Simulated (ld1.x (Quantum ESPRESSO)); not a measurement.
**A TM potential for iodine, from input to tests**

Task: generate the file, and judge it by its errors in other configurations, its logarithmic derivatives, its ghosts and its cutoff.

The numbers are computed with ld1.x (Quantum ESPRESSO) 7.5 (PBE, scalar-relativistic, spin-unpolarised reference atom).

### 1 Starting point

The settings as typed:

```json
{
  "element": "iodine (I, Z = 53)",
  "type": "norm-conserving Troullier–Martins (Kleinman–Bylander form)",
  "frozen core": "[Kr] 4d10",
  "valence charge": "7",
  "reference configuration": "5s2 5p5",
  "partial waves": "5s (bound): rc 1.45 bohr; 5p (bound): rc 1.60 bohr; 5d channel at -0.1 Ry: rc 1.25 bohr",
  "local potential": "all-electron potential smoothed inside 1.55 bohr (lloc = -2)",
  "core correction": "Bessel-smoothed model core inside 1.00 bohr"
}
```

The nodes and maxima of the atom's own shells, from an earlier all-electron run, set the scale for the radii.

All-electron outer shells of the reference configuration (PBE, scalar-relativistic, ld1.x):

| shell | level (eV) | outermost node (bohr) | outermost maximum (bohr) |
| --- | --- | --- | --- |
| 4p | -127.57 | 0.37 | 0.72 |
| 4d | -50.28 | 0.35 | 0.78 |
| 5s | -17.41 | 0.88 | 1.70 |
| 5p | -7.09 | 0.96 | 2.02 |

### 2 The generation run

The input, I.in:

```
 &input
   title='I', zed=53., rel=1, dft='PBE', iswitch=3,
   config='[Kr] 4d10 5s2 5p5 5d-2',
   nld=3, rlderiv=1.75, eminld=-3.0, emaxld=5.0, deld=0.02
 /
 &inputp
   pseudotype=2, tm=.true., lloc=-2, rcloc=1.55,
   nlcc=.true., new_core_ps=.true., rcore=1.00,
   file_pseudopw='I.UPF', file_wfcaegen='ae.wfc', file_wfcncgen='nc.wfc', file_beta='beta', file_chi='chi'
 /
3
5S  1  0   2.00   0.00  1.45  1.45  0.0
5P  2  1   5.00   0.00  1.60  1.60  0.0
5D  3  2  -2.00  -0.10  1.25  1.25  0.0
 &test
   configts(1)='5s2 5p5'
 /
```

Launch:

```sh
ld1.x < I.in > I.out
```

The output, I.out (without the banner and most projector matrices):

```text
     Program LD1 v.7.5
     --------------------------- All-electron run ----------------------------

     I
     scalar relativistic calculation

     atomic number is 53.00
     dft =PBE   lsd =0 sic =0 latt =0  beta=0.20 tr2=1.0E-14
     Exchange-correlation= PBE
                           (   1   4   3   4   0   0   0)
     mesh =1247 r(mesh) =  99.95380 a.u. xmin = -7.00 dx = 0.01250
     1 Ry =  13.60569312 eV, c = 137.03599908

     n l     nl                  e(Ry)          e(Ha)          e(eV)
     1 0     1S 1( 2.00)     -2424.3583     -1212.1792    -32985.0753
     2 0     2S 1( 2.00)      -374.5694      -187.2847     -5096.2757
     2 1     2P 1( 6.00)      -336.1798      -168.0899     -4573.9590
     3 0     3S 1( 2.00)       -75.5998       -37.7999     -1028.5883
     3 1     3P 1( 6.00)       -63.1611       -31.5805      -859.3504
     4 0     4S 1( 2.00)       -13.2735        -6.6367      -180.5947
     4 1     4P 1( 6.00)        -9.3762        -4.6881      -127.5694
     3 2     3D 1(10.00)       -44.5378       -22.2689      -605.9680
     4 2     4D 1(10.00)        -3.6954        -1.8477       -50.2791
     5 0     5S 1( 2.00)        -1.2794        -0.6397       -17.4072
     5 1     5P 1( 5.00)        -0.5208        -0.2604        -7.0858

     final scf error:  6.9E-15 reached in  24 iterations

     Etot =  -14232.800439 Ry,   -7116.400219 Ha, -193647.115053 eV

     Ekin =   14939.887313 Ry,    7469.943657 Ha,  203267.522078 eV
     Encl =  -34438.631382 Ry,  -17219.315691 Ha, -468561.450163 eV
     Eh   =    5627.968328 Ry,    2813.984164 Ha,   76572.409982 eV
     Exc  =    -362.024698 Ry,    -181.012349 Ha,   -4925.596949 eV

     normalization and overlap integrals

     s(1S/1S) =  1.000000  <r> =   0.0272  <r2> =    0.0010  r(max) =   0.0175
     s(2S/2S) =  1.000000  <r> =   0.1172  <r2> =    0.0162  r(max) =   0.0995
     s(2P/2P) =  1.000000  <r> =   0.1025  <r2> =    0.0128  r(max) =   0.0794
     s(3S/3S) =  1.000000  <r> =   0.3141  <r2> =    0.1127  r(max) =   0.2843
     s(3P/3P) =  1.000000  <r> =   0.3121  <r2> =    0.1130  r(max) =   0.2807
     s(4S/4S) =  1.000000  <r> =   0.7400  <r2> =    0.6185  r(max) =   0.6820
     s(4P/4P) =  1.000000  <r> =   0.7920  <r2> =    0.7147  r(max) =   0.7169
     s(3D/3D) =  1.000000  <r> =   0.2886  <r2> =    0.0986  r(max) =   0.2327
     s(4D/4D) =  1.000000  <r> =   0.9213  <r2> =    0.9944  r(max) =   0.7825
     s(5S/5S) =  1.000000  <r> =   1.9657  <r2> =    4.3827  r(max) =   1.6984
     s(5P/5P) =  1.000000  <r> =   2.4752  <r2> =    7.0926  r(max) =   2.0233

     ------------------------ End of All-electron run ------------------------

     --------------------- Generating NC pseudopotential ---------------------

      Generating local potential from pseudized AE potential:
      Matching radius rcloc =   1.5500
      Enforcing V''(0)=0 (lloc=-2)

      Local pseudo, rcloc= 1.537 Estimated cut-off energy=    13.76 Ry

      Computing core charge for nlcc:

       r > 1.00 : true rho core
      Core charge pseudized with two Bessel functions
      Integrated core pseudo-charge :  25.82

      Wfc   5S  rcut= 1.462  Using Troullier-Martins method

      Wfc   5P  rcut= 1.616  Using Troullier-Martins method

      Wfc   5D  rcut= 1.258  Using Troullier-Martins method

     ------------------- End of pseudopotential generation -------------------

     [... the all-electron block is printed once more ...]


     Computing logarithmic derivative in   1.75238
     Computing logarithmic derivative in   1.75238
     Computing the partial wave expansion
     R is outside the sphere for l=    0 j= 0.00
     R is outside the sphere for l=    1 j= 0.00
     R is outside the sphere for l=    2 j= 0.00

     ---------------------- Testing the pseudopotential ----------------------

     I
     scalar relativistic calculation

     atomic number is 53.00   valence charge is  7.00
     dft =PBE   lsd =0 sic =0 latt =0  beta=0.20 tr2=1.0E-14
     mesh =1247 r(mesh) =  99.95380 xmin = -7.00 dx = 0.01250

     n l     nl             e AE (Ry)        e PS (Ry)    De AE-PS (Ry)
     1 0     5S   1( 2.00)       -1.27940       -1.27940       -0.00000
     2 1     5P   1( 5.00)       -0.52079       -0.52079       -0.00001

     eps = 1.4E-16  iter =  4

     Etot =  -14232.800439 Ry,   -7116.400219 Ha, -193647.115053 eV
     Etotps =   -92.197662 Ry,     -46.098831 Ha,   -1254.413097 eV

     Ekin =       6.332333 Ry,       3.166166 Ha,      86.155773 eV
     Encl =     -47.679887 Ry,     -23.839944 Ha,    -648.717916 eV
     Ehrt =      18.984298 Ry,       9.492149 Ha,     258.294531 eV
     Ecxc =     -74.740176 Ry,     -37.370088 Ha,   -1016.891902 eV
     (Ecc =     -69.039948 Ry,     -34.519974 Ha,    -939.336350 eV)
     Epseu=       4.905771 Ry,       2.452886 Ha,      66.746417 eV

     ---------------------- End of pseudopotential test ----------------------
```

Run time: 1.9 s. Hardware: 1 thread of Neoverse-N1, shared host. (Generation and the later configuration tests together.)

Partial waves on a coarse radial grid (AE all-electron, PS pseudo):

| r (bohr) | 5s AE | 5s PS |
| --- | --- | --- |
| 0.080 | -0.1870 | 0.0339 |
| 0.160 | 0.1196 | 0.0670 |
| 0.240 | 0.2767 | 0.0988 |
| 0.320 | 0.1213 | 0.1286 |
| 0.400 | -0.1324 | 0.1561 |
| 0.480 | -0.3297 | 0.1815 |
| 0.560 | -0.4171 | 0.2055 |
| 0.640 | -0.3995 | 0.2293 |
| 0.720 | -0.3047 | 0.2551 |
| 0.800 | -0.1643 | 0.2852 |
| 0.880 | -0.0043 | 0.3223 |
| 0.960 | 0.1567 | 0.3689 |
| 1.040 | 0.3067 | 0.4265 |
| 1.120 | 0.4391 | 0.4948 |
| 1.200 | 0.5508 | 0.5701 |
| 1.280 | 0.6412 | 0.6452 |
| 1.360 | 0.7113 | 0.7116 |
| 1.440 | 0.7627 | 0.7627 |
| 1.520 | 0.7977 | 0.7977 |
| 1.600 | 0.8183 | 0.8183 |
| 1.680 | 0.8268 | 0.8268 |
| 1.760 | 0.8250 | 0.8250 |
| 1.840 | 0.8149 | 0.8149 |
| 1.920 | 0.7981 | 0.7981 |
| 2.000 | 0.7759 | 0.7759 |
| 2.080 | 0.7496 | 0.7496 |

### 3 Configuration tests

The input, I.test.in:

```
 &input
   title='I', zed=53., rel=1, dft='PBE', iswitch=2,
   config='[Kr] 4d10 5s2 5p5 5d-2'
 /
 &test
   file_pseudo='I.UPF', nconf=8,
   configts(1)='5s2 5p5',
   configts(2)='5s2 5p4',
   configts(3)='5s2 5p3',
   configts(4)='5s2 5p2',
   configts(5)='5s2 5p5.3',
   configts(6)='5s1 5p5',
   configts(7)='5s2 5p4.5',
   configts(8)='5s1 5p6'
 /
```

Launch:

```sh
ld1.x < I.test.in > I.test.out
```

I.test.out, the pseudopotential blocks:

```text
     ---------------------- Testing the pseudopotential ----------------------

     I
     scalar relativistic calculation

     atomic number is 53.00   valence charge is  7.00
     dft =PBE   lsd =0 sic =0 latt =0  beta=0.20 tr2=1.0E-14
     mesh =1247 r(mesh) =  99.95380 xmin = -7.00 dx = 0.01250

     n l     nl             e AE (Ry)        e PS (Ry)    De AE-PS (Ry)
     1 0     5S   1( 2.00)       -1.27940       -1.27940       -0.00000
     2 1     5P   1( 5.00)       -0.52079       -0.52079       -0.00001

     eps = 4.2E-16  iter =  4

     Etot =  -14232.800439 Ry,   -7116.400219 Ha, -193647.115053 eV
     Etotps =   -92.197662 Ry,     -46.098831 Ha,   -1254.413102 eV

     Ekin =       6.332332 Ry,       3.166166 Ha,      86.155768 eV
     Encl =     -47.679887 Ry,     -23.839944 Ha,    -648.717916 eV
     Ehrt =      18.984298 Ry,       9.492149 Ha,     258.294531 eV
     Ecxc =     -74.740176 Ry,     -37.370088 Ha,   -1016.891902 eV
     (Ecc =     -69.039948 Ry,     -34.519974 Ha,    -939.336350 eV)
     Epseu=       4.905771 Ry,       2.452886 Ha,      66.746416 eV

     ---------------------- End of pseudopotential test ----------------------

     ---------------------- Testing the pseudopotential ----------------------

     I
     scalar relativistic calculation

     atomic number is 53.00   valence charge is  7.00
     dft =PBE   lsd =0 sic =0 latt =0  beta=0.20 tr2=1.0E-14
     mesh =1247 r(mesh) =  99.95380 xmin = -7.00 dx = 0.01250

     n l     nl             e AE (Ry)        e PS (Ry)    De AE-PS (Ry)
     1 0     5S   1( 2.00)       -1.92933       -1.92811       -0.00122
     2 1     5P   1( 4.00)       -1.12812       -1.12738       -0.00074

     eps = 2.1E-16  iter =  9

     Etot =  -14231.982320 Ry,   -7115.991160 Ha, -193635.983973 eV
     Etotps =   -91.379662 Ry,     -45.689831 Ha,   -1243.283636 eV
     dEtot_ae =       0.818119 Ry
     dEtot_ps =       0.818001 Ry,   Delta E=       0.000119 Ry

     Ekin =       5.913798 Ry,       2.956899 Ha,      80.461323 eV
     Encl =     -42.788670 Ry,     -21.394335 Ha,    -582.169518 eV
     Ehrt =      14.790690 Ry,       7.395345 Ha,     201.237587 eV
     Ecxc =     -74.176522 Ry,     -37.088261 Ha,   -1009.222990 eV
     (Ecc =     -69.039948 Ry,     -34.519974 Ha,    -939.336350 eV)
     Epseu=       4.881042 Ry,       2.440521 Ha,      66.409962 eV

     ---------------------- End of pseudopotential test ----------------------

     ---------------------- Testing the pseudopotential ----------------------

     I
     scalar relativistic calculation

     atomic number is 53.00   valence charge is  7.00
     dft =PBE   lsd =0 sic =0 latt =0  beta=0.20 tr2=1.0E-14
     mesh =1247 r(mesh) =  99.95380 xmin = -7.00 dx = 0.01250

     n l     nl             e AE (Ry)        e PS (Ry)    De AE-PS (Ry)
     1 0     5S   1( 2.00)       -2.64620       -2.64385       -0.00235
     2 1     5P   1( 3.00)       -1.79929       -1.79788       -0.00142

     eps = 1.1E-16  iter =  9

     Etot =  -14230.523651 Ry,   -7115.261826 Ha, -193616.137782 eV
     Etotps =   -89.921716 Ry,     -44.960858 Ha,   -1223.447267 eV
     dEtot_ae =       2.276787 Ry
     dEtot_ps =       2.275947 Ry,   Delta E=       0.000841 Ry

     Ekin =       5.258905 Ry,       2.629452 Ha,      71.551041 eV
     Encl =     -37.245603 Ry,     -18.622802 Ha,    -506.752248 eV
     Ehrt =      10.831074 Ry,       5.415537 Ha,     147.364276 eV
     Ecxc =     -73.536419 Ry,     -36.768210 Ha,   -1000.513954 eV
     (Ecc =     -69.039948 Ry,     -34.519974 Ha,    -939.336350 eV)
     Epseu=       4.770328 Ry,       2.385164 Ha,      64.903618 eV

     ---------------------- End of pseudopotential test ----------------------

     ---------------------- Testing the pseudopotential ----------------------

     I
     scalar relativistic calculation

     atomic number is 53.00   valence charge is  7.00
     dft =PBE   lsd =0 sic =0 latt =0  beta=0.20 tr2=1.0E-14
     mesh =1247 r(mesh) =  99.95380 xmin = -7.00 dx = 0.01250

     n l     nl             e AE (Ry)        e PS (Ry)    De AE-PS (Ry)
     1 0     5S   1( 2.00)       -3.41498       -3.41281       -0.00217
     2 1     5P   1( 2.00)       -2.52054       -2.51959       -0.00095

     eps = 5.9E-15  iter =  9

     Etot =  -14228.368071 Ry,   -7114.184035 Ha, -193586.809613 eV
     Etotps =   -87.766884 Ry,     -43.883442 Ha,   -1194.129293 eV
     dEtot_ae =       4.432368 Ry
     dEtot_ps =       4.430778 Ry,   Delta E=       0.001590 Ry

     Ekin =       4.371984 Ry,       2.185992 Ha,      59.483868 eV
     Encl =     -31.148677 Ry,     -15.574339 Ha,    -423.799343 eV
     Ehrt =       7.305409 Ry,       3.652705 Ha,      99.395156 eV
     Ecxc =     -72.843420 Ry,     -36.421710 Ha,    -991.085219 eV
     (Ecc =     -69.039948 Ry,     -34.519974 Ha,    -939.336350 eV)
     Epseu=       4.547820 Ry,       2.273910 Ha,      61.876245 eV

     ---------------------- End of pseudopotential test ----------------------

     ---------------------- Testing the pseudopotential ----------------------

     I
     scalar relativistic calculation

     atomic number is 53.00   valence charge is  7.00
     dft =PBE   lsd =0 sic =0 latt =0  beta=0.20 tr2=1.0E-14
     mesh =1247 r(mesh) =  99.95380 xmin = -7.00 dx = 0.01250

     n l     nl             e AE (Ry)        e PS (Ry)    De AE-PS (Ry)
     1 0     5S   1( 2.00)       -1.10122       -1.10149        0.00027
     2 1     5P   1( 5.30)       -0.35438       -0.35451        0.00013

     eps = 1.5E-15  iter = 10

     Etot =  -14232.931472 Ry,   -7116.465736 Ha, -193648.897846 eV
     Etotps =   -92.328747 Ry,     -46.164373 Ha,   -1256.196594 eV
     dEtot_ae =      -0.131033 Ry
     dEtot_ps =      -0.131084 Ry,   Delta E=       0.000051 Ry

     Ekin =       6.410590 Ry,       3.205295 Ha,      87.220517 eV
     Encl =     -48.994048 Ry,     -24.497024 Ha,    -666.597978 eV
     Ehrt =      20.243151 Ry,      10.121576 Ha,     275.422105 eV
     Ecxc =     -74.889106 Ry,     -37.444553 Ha,   -1018.918196 eV
     (Ecc =     -69.039948 Ry,     -34.519974 Ha,    -939.336350 eV)
     Epseu=       4.900666 Ry,       2.450333 Ha,      66.676958 eV

     ---------------------- End of pseudopotential test ----------------------

     ---------------------- Testing the pseudopotential ----------------------

     I
     scalar relativistic calculation

     atomic number is 53.00   valence charge is  7.00
     dft =PBE   lsd =0 sic =0 latt =0  beta=0.20 tr2=1.0E-14
     mesh =1247 r(mesh) =  99.95380 xmin = -7.00 dx = 0.01250

     n l     nl             e AE (Ry)        e PS (Ry)    De AE-PS (Ry)
     1 0     5S   1( 1.00)       -1.98438       -1.98324       -0.00114
     2 1     5P   1( 5.00)       -1.17158       -1.17039       -0.00119

     eps = 4.6E-16  iter =  9

     Etot =  -14231.175313 Ry,   -7115.587657 Ha, -193625.004094 eV
     Etotps =   -90.572841 Ry,     -45.286420 Ha,   -1232.306274 eV
     dEtot_ae =       1.625126 Ry
     dEtot_ps =       1.624822 Ry,   Delta E=       0.000304 Ry

     Ekin =       6.373354 Ry,       3.186677 Ha,      86.713900 eV
     Encl =     -42.021571 Ry,     -21.010785 Ha,    -571.732597 eV
     Ehrt =      14.515296 Ry,       7.257648 Ha,     197.490659 eV
     Ecxc =     -74.038337 Ry,     -37.019168 Ha,   -1007.342889 eV
     (Ecc =     -69.039948 Ry,     -34.519974 Ha,    -939.336350 eV)
     Epseu=       4.598417 Ry,       2.299209 Ha,      62.564654 eV

     ---------------------- End of pseudopotential test ----------------------

     ---------------------- Testing the pseudopotential ----------------------

     I
     scalar relativistic calculation

     atomic number is 53.00   valence charge is  7.00
     dft =PBE   lsd =0 sic =0 latt =0  beta=0.20 tr2=1.0E-14
     mesh =1247 r(mesh) =  99.95380 xmin = -7.00 dx = 0.01250

     n l     nl             e AE (Ry)        e PS (Ry)    De AE-PS (Ry)
     1 0     5S   1( 2.00)       -1.59469       -1.59412       -0.00057
     2 1     5P   1( 4.50)       -0.81530       -0.81496       -0.00033

     eps = 5.7E-15  iter =  9

     Etot =  -14232.467336 Ry,   -7116.233668 Ha, -193642.582957 eV
     Etotps =   -91.864548 Ry,     -45.932274 Ha,   -1249.880852 eV
     dEtot_ae =       0.333103 Ry
     dEtot_ps =       0.333114 Ry,   Delta E=      -0.000011 Ry

     Ekin =       6.153057 Ry,       3.076528 Ha,      83.716601 eV
     Encl =     -45.324829 Ry,     -22.662415 Ha,    -616.675720 eV
     Ehrt =      16.874584 Ry,       8.437292 Ha,     229.590411 eV
     Ecxc =     -74.469818 Ry,     -37.234909 Ha,   -1013.213495 eV
     (Ecc =     -69.039948 Ry,     -34.519974 Ha,    -939.336350 eV)
     Epseu=       4.902459 Ry,       2.451229 Ha,      66.701351 eV

     ---------------------- End of pseudopotential test ----------------------

     ---------------------- Testing the pseudopotential ----------------------

     I
     scalar relativistic calculation

     atomic number is 53.00   valence charge is  7.00
     dft =PBE   lsd =0 sic =0 latt =0  beta=0.20 tr2=1.0E-14
     mesh =1247 r(mesh) =  99.95380 xmin = -7.00 dx = 0.01250

     n l     nl             e AE (Ry)        e PS (Ry)    De AE-PS (Ry)
     1 0     5S   1( 1.00)       -1.33222       -1.33224        0.00002
     2 1     5P   1( 6.00)       -0.55997       -0.55950       -0.00047

     eps = 9.1E-15  iter = 11

     Etot =  -14232.034993 Ry,   -7116.017496 Ha, -193636.700626 eV
     Etotps =   -91.431927 Ry,     -45.715963 Ha,   -1243.994736 eV
     dEtot_ae =       0.765446 Ry
     dEtot_ps =       0.765736 Ry,   Delta E=      -0.000290 Ry

     Ekin =       6.768531 Ry,       3.384265 Ha,      92.090554 eV
     Encl =     -46.925117 Ry,     -23.462558 Ha,    -638.448736 eV
     Ehrt =      18.693417 Ry,       9.346708 Ha,     254.336891 eV
     Ecxc =     -74.611499 Ry,     -37.305749 Ha,   -1015.141154 eV
     (Ecc =     -69.039948 Ry,     -34.519974 Ha,    -939.336350 eV)
     Epseu=       4.642741 Ry,       2.321371 Ha,      63.167709 eV

     ---------------------- End of pseudopotential test ----------------------
```

The tests as a table, with energies relative to 5s2 5p5.

| valence configuration | charge | ΔE all-electron (eV) | error AE − PS (meV) |
| --- | --- | --- | --- |
| 5s2 5p4 | +1 | 11.131 | +1.6 |
| 5s2 5p3 | +2 | 30.977 | +11 |
| 5s2 5p2 | +3 | 60.305 | +22 |
| 5s2 5p5.3 | -0.3 | -1.783 | +0.7 |
| 5s1 5p5 | +1 | 22.111 | +4.1 |
| 5s2 5p4.5 | +0.5 | 4.532 | -0.1 |
| 5s1 5p6 | 0 | 10.414 | -3.9 |

### 4 Logarithmic derivatives

Taken from the files of the generation run. The phase is arctan(r·u′/u) with u = r·R, unwrapped, with energies in Ry. A pole is an energy at which the radial function vanishes at the test radius. The pseudo phase is shifted by a multiple of π to meet the all-electron one at the reference energy. Levels narrower than the energy grid can be missing from the poles. Where the grid stepped over a known ghost or core level, its pole and its step of π were put in at the level's energy. The last column is the largest difference on the grid between −1 and +1 Ry.

| channel | radius (bohr) | reference (Ry) | poles AE | poles PS | window around the reference with phases within 0.05 rad (Ry) | largest difference near zero (rad) |
| --- | --- | --- | --- | --- | --- | --- |
| s | 1.75 | -1.28 | 4.62 | 0.45 | below -0.4 | 2.430 |
| p | 1.75 | -0.52 | none | 3.09 | below 0.4 | 0.103 |
| d | 1.75 | -0.10 | none | -0.22 | -0.2 to 1.7 | 3.141 |

Phases (rad) along the scan:

| E (Ry) | d AE | d PS | p AE | p PS |
| --- | --- | --- | --- | --- |
| -3.00 | 1.503 | 4.573 | 1.170 | 1.153 |
| -2.52 | 1.429 | 4.537 | 1.123 | 1.108 |
| -2.04 | 1.383 | 4.506 | 1.060 | 1.048 |
| -1.56 | 1.346 | 4.478 | 0.974 | 0.965 |
| -1.08 | 1.312 | 4.449 | 0.848 | 0.844 |
| -0.60 | 1.277 | 4.417 | 0.657 | 0.657 |
| -0.12 | 1.238 | 1.238 | 0.361 | 0.355 |
| 0.36 | 1.193 | 1.191 | -0.056 | -0.100 |
| 0.84 | 1.136 | 1.129 | -0.493 | -0.596 |
| 1.32 | 1.062 | 1.040 | -0.823 | -0.965 |
| 1.80 | 0.959 | 0.901 | -1.038 | -1.202 |
| 2.28 | 0.808 | 0.658 | -1.177 | -1.364 |
| 2.76 | 0.575 | 0.209 | -1.273 | -1.490 |
| 3.24 | 0.222 | -0.428 | -1.341 | -1.607 |
| 3.72 | -0.225 | -0.914 | -1.393 | -1.743 |
| 4.20 | -0.627 | -1.180 | -1.433 | -1.947 |
| 4.68 | -0.904 | -1.333 | -1.466 | -2.366 |

### 5 Plane-wave convergence, by spherical Bessel functions

A separate test, outside the generator: the pseudo-atom's Hamiltonian at the reference potential is diagonalised in spherical Bessel functions j_l(qr) that vanish at 20 bohr, with q² up to the cutoff.

All-electron valence levels (Ry): 5s -1.2794, 5p -0.5208. The lowest levels of each channel (Ry) by cutoff; the last column sums, over occupied levels, occupation times the distance from the level at 400 Ry. A positive value at high cutoff is not a bound level.

| cutoff (Ry) | s #1 | p #1 | d #1 | f #1 | Σ f·Δε (mRy) |
| --- | --- | --- | --- | --- | --- |
| 8 | -1.1952 | -0.4838 | -0.0360 | 0.1154 | 358.0 |
| 18 | -1.2431 | -0.4965 | -0.1960 | 0.1154 | 198.7 |
| 35 | -1.2727 | -0.5161 | -0.2154 | 0.1154 | 41.0 |
| 60 | -1.2773 | -0.5204 | -0.2155 | 0.1154 | 10.4 |
| 70 | -1.2790 | -0.5209 | -0.2155 | 0.1154 | 4.6 |
| 100 | -1.2796 | -0.5212 | -0.2155 | 0.1154 | 2.1 |
| 120 | -1.2800 | -0.5213 | -0.2155 | 0.1154 | 0.8 |
| 160 | -1.2801 | -0.5213 | -0.2155 | 0.1154 | 0.4 |
| 400 | -1.2803 | -0.5213 | -0.2155 | 0.1154 | 0.0 |

The sum stays within 10 mRy from 70 Ry and within 1 mRy from 120 Ry. The sum leaves out empty levels, which can need more. Ghost test: ghost state, bound below the all-electron valence or empty levels of the same l: d at -2.93 eV.

### 6 What came out

| quantity | value |
| --- | --- |
| cutoffs for 10 and 1 mRy, occupied levels | 70 Ry and 120 Ry |
| bound ghosts | d at -2.93 eV |
| largest test error (AE − PS) | +22 meV, for 5s2 5p2 |
| largest phase difference near zero energy, channels read | 3.141 rad |

It has a bound ghost (d), a state that the atom doesn't have, and that rules the file out. The worst unpolarised test, 5s2 5p2, is off by 22 meV on 60.3 eV; by total energies transferability rates as good. Atomic tests can pass in spite of a ghost, since they solve only for the levels asked. The potential is of middling hardness: the looser tolerance needs 70 Ry. The slowest occupied level is 5s: taken alone it needs 80 Ry to come within 1 mRy, against 60 Ry for 5p. A step near π is an extra or missing state, not a misfit of shape. The pseudo curves have poles with no partner nearby in the atom's: s at 0.45 Ry, d at -0.22 Ry. At positive energy that is a spurious or a displaced resonance.
